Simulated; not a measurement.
The same calculation of CH5GaO2, SMILES O[CH2][GaH][OH] as a Python script and as an input file (the DFT code, driven from Python).

Script `ch5gao2.py`:
```python
import dft as az
import numpy as np

geometry_ang = [
    ("O", (-0.3773, 0.642, -1.4432)),
    ("C", (0.6789, 0.1428, -0.8061)),
    ("Ga", (0.434, -0.1743, 1.22)),
    ("O", (-0.879, -0.2971, 1.8298)),
    ("H", (-1.1471, 0.0193, -1.3248)),
    ("H", (1.1483, 0.9357, -0.1627)),
    ("H", (1.4477, -0.1992, -1.5537)),
    ("H", (0.2085, -1.6573, 0.5933)),
    ("H", (-1.4256, 0.5419, 1.6303)),
]
ch5gao2 = az.Crystal.molecule()
for symbol, xyz in geometry_ang:
    ch5gao2 = ch5gao2.atom(symbol, xyz)

calculation = ch5gao2.calculation()
calculation = calculation.basis(gaussian="def2-SVP")
calculation = calculation.functional("PBE").accuracy("medium")
calculation = calculation.md("nve", timestep=1.0, steps=40, temperature=500, initial_velocities="maxwell_boltzmann", seed=9)
frames = []
calculation.session().plan().execute(on_event=lambda e: frames.append(e["data"]) if e["event"] == "md_step" else None)
print("t (fs)   E_pot (eV)      E_kin (eV)   T (K)   d(0-1) (A)")
for f in frames[::2]:
    xyz = np.array(f["positions_ang"])
    print(f"{f['time_fs']:6.2f} {f['lagrangian_ev']:14.5f} {f['e_kin_ev']:10.5f} {f['temperature_k']:8.1f} {np.linalg.norm(xyz[0] - xyz[1]):9.4f}")
kept = np.array([f["conserved_ev"] for f in frames])
print(f"conserved energy moves by at most {1000 * np.ptp(kept):.3f} meV")
```

Running `python ch5gao2.py` prints:
```text
t (fs)   E_pot (eV)      E_kin (eV)   T (K)   d(0-1) (A)
  0.00   -57558.61166    0.45241    500.0    1.3307
  2.00   -57559.38310    1.21141   1338.8    1.3283
  4.00   -57561.04051    2.85252   3152.6    1.3401
  6.00   -57562.55165    4.35839   4816.9    1.3636
  8.00   -57563.47578    5.28751   5843.7    1.3947
 10.00   -57563.96584    5.77713   6384.8    1.4300
 12.00   -57563.96209    5.76858   6375.4    1.4652
 14.00   -57563.55325    5.38039   5946.4    1.4942
 16.00   -57563.40393    5.21250   5760.8    1.5129
 18.00   -57562.89527    4.71809   5214.4    1.5209
 20.00   -57562.60644    4.42665   4892.3    1.5181
 22.00   -57562.43513    4.24542   4692.0    1.5043
 24.00   -57561.93985    3.76471   4160.7    1.4787
 26.00   -57561.64455    3.45604   3819.6    1.4412
 28.00   -57561.21423    3.03534   3354.6    1.3989
 30.00   -57560.84313    2.66452   2944.8    1.3624
 32.00   -57560.61772    2.43681   2693.1    1.3385
 34.00   -57560.33777    2.15634   2383.2    1.3313
 36.00   -57560.25196    2.08005   2298.9    1.3379
 38.00   -57560.56767    2.37426   2624.0    1.3575
 40.00   -57560.34623    2.15825   2385.3    1.3905
conserved energy moves by at most 35.636 meV
```

`input.yaml`:
```yaml
crystal:
  periodic: [false, false, false]
  atoms:
    - { symbol: O, position_ang: [-0.3773, 0.642, -1.4432] }
    - { symbol: C, position_ang: [0.6789, 0.1428, -0.8061] }
    - { symbol: Ga, position_ang: [0.434, -0.1743, 1.22] }
    - { symbol: O, position_ang: [-0.879, -0.2971, 1.8298] }
    - { symbol: H, position_ang: [-1.1471, 0.0193, -1.3248] }
    - { symbol: H, position_ang: [1.1483, 0.9357, -0.1627] }
    - { symbol: H, position_ang: [1.4477, -0.1992, -1.5537] }
    - { symbol: H, position_ang: [0.2085, -1.6573, 0.5933] }
    - { symbol: H, position_ang: [-1.4256, 0.5419, 1.6303] }
accuracy: medium
basis:
  gaussian:
    orbitals: def2-SVP
hamiltonian:
  xc: pbe
md:
  timestep: 1.0
  n_steps: 40
  ensemble: nve
  temperature: 500.0
  initial_velocities: maxwell_boltzmann
  seed: 9
```

What to keep in mind:
- These settings explore the input space; basis and method may be short of convergence.
- The trajectory is only some femtoseconds long, so its temperature is not equilibrated; where the script doesn't relax first, it starts from a rough generated geometry.
- The temperature counts the internal degrees of freedom alone.
- With hydrogen a step over 0.5 fs is long.
- Run time: 2.2 min on 1 thread of Arm Neoverse V1 (shared host), peak memory 0.2 GiB.

(Lines on the test bed's own set-up are left out of the output.)
